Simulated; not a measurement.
# CoGe4Ru3: the cost of one run

Program: an electronic-structure code. Level of theory: DFT PBE, scalar-relativistic, plane waves, PAW. These are calculated values, not measurements.

1 further run of the same task is left out (it didn't finish).

**1. The system as given**

Symmetry: R3, No. 146, trigonal system. The conventional cell has a = 7.122 Å, b = 7.122 Å, c = 8.722 Å, α = 90.00°, β = 90.00°, γ = 120.00°. Co (site symmetry 3) has 7 Ge at 2.59 to 2.83 Å as nearest neighbours. Ge (site symmetry 3) has 1 Co at 2.59 Å and 6 Ru at 2.61 to 2.83 Å as nearest neighbours. Around Ge (site symmetry 1) lie 5 Ru at 2.59 to 2.83 Å and 2 Co at 2.61 to 2.83 Å. Around Ru (site symmetry 1) lie 7 Ge at 2.59 to 2.83 Å.

Structure file:

```cif
data_structure
_symmetry_space_group_name_H-M 'R3:H'
_symmetry_Int_Tables_number 146
_cell_length_a 7.1218
_cell_length_b 7.1218
_cell_length_c 8.7224
_cell_angle_alpha 90.000
_cell_angle_beta 90.000
_cell_angle_gamma 120.000
_cell_volume 383.14
loop_
_atom_site_label
_atom_site_type_symbol
_atom_site_symmetry_multiplicity
_atom_site_Wyckoff_symbol
_atom_site_fract_x
_atom_site_fract_y
_atom_site_fract_z
_atom_site_occupancy
Co1 Co 3 a 0.00000 0.00000 0.63683 1
Ge1 Ge 3 a 0.00000 0.00000 0.33981 1
Ge2 Ge 9 b 0.60679 0.71359 0.55340 1
Ru1 Ru 9 b 0.40878 0.31756 0.45439 1
```

The start is an ordering of an alloy on its end members' structure types: elements ordered on the sites of the CoGe type, Ru/Co on Co (R3, No. 146).

**2. Probe: one point on a coarse mesh**

input.yaml

```yaml
crystal:
  lattice:
    - [3.56091869, 2.05589737, 2.90747794]
    - [-3.56091869, 2.05589737, 2.90747794]
    - [0.0, -4.11179473, 2.90747794]
  atoms:
    - { symbol: Co, position: [0.63683062, 0.63683062, 0.63683062], spin: 3.0 }
    - { symbol: Ge, position: [0.33980823, 0.33980823, 0.33980823] }
    - { symbol: Ge, position: [0.16019177, 0.66019177, 0.83980823] }
    - { symbol: Ge, position: [0.83980823, 0.16019177, 0.66019177] }
    - { symbol: Ge, position: [0.66019177, 0.83980823, 0.16019177] }
    - { symbol: Ru, position: [0.86316938, 0.36316938, 0.13683062] }
    - { symbol: Ru, position: [0.13683062, 0.86316938, 0.36316938] }
    - { symbol: Ru, position: [0.36316938, 0.13683062, 0.86316938] }
basis:
  ecutwfc: 420
kpoints:
  mp_grid: { grid: [4, 4, 4] }
hamiltonian:
  xc: pbe
scf:
  occupations: { method: gaussian, width: 0.1 }
  lower_state_search: "off"
output:
  forces: true
  stress: true
  eigenvalues: true
  populations: true
magnetization:
  spin_polarized: true
```

On the command line:

```bash
> dft run input.yaml --threads 4 --pin off --max-ram 8192MiB --backend cpu --events-out ev --progress --plain --runs-dir out
```

**Question.** How long does this run take on 4 threads of Arm Neoverse V1, shared host, and how much memory does it need?

About 22 s, with a peak of 0.63 GiB.
